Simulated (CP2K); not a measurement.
The system is ZrB.

```
Zr B
1.0
     2.79111    0.00000    0.00000
    -0.03434    2.79090    0.00000
     0.00000    0.00000    4.01395
Zr B
1 1
Direct
  0.00000 0.00000 0.50000
  0.50000 0.50000 0.50000
```

The cell was built by a generator and needn't be a form met in nature.

Base run:

- Program: CP2K 2026.2
- Functional: LDA
- Potentials or basis: POTENTIAL_UZH Zr GTH-PBE-q12, B GTH-PBE-q3; TZVP-MOLOPT-PBE-GTH basis
- Density cutoff: 9524 eV
- k mesh: 10 × 10 × 7
- Occupations: fermi-dirac, width 0.05 eV
- Spin: no spin polarisation

Its results: band gap on the k mesh none (metal or under the smearing width); pressure 72.8 GPa.

Problem. After a change of settings the same cell gave: band gap on the k mesh none (metal or under the smearing width); pressure 74.4 GPa. Which change was it?
A. functional from LDA to vdW-DF2
B. functional from LDA to optB88-vdW
C. functional from LDA to PBE
D. functional from LDA to PBEsol

Solution. D.

PBEsol binds less tightly than LDA, so the same cell stands under more pressure.

Caveats: the potentials were made for another functional, which shifts forces and pressure; the pressure on the cell as given is tens of GPa; the basis of atomic orbitals isn't converged, which shifts pressures, moduli and gaps; this functional lacks dispersion, which binds the layers, so the pressure and a relaxed spacing across them are unreliable (some runs).

Time and hardware: 7 timed runs behind this (inputs of 2 atoms) needed 1.9 to 4.6 min of wall time each (median 2 min), on one thread of Arm Neoverse V2. Among them: WC band structure, 1.9 min; LDA band structure, 1.9 min; PBEsol band structure, 1.9 min; vdW-DF2 band structure, 2 min; optB88-vdW band structure, 2.1 min; PBE band structure, 2.1 min. This isn't a like-for-like benchmark. The hosts were shared with other jobs, which can slow a run.
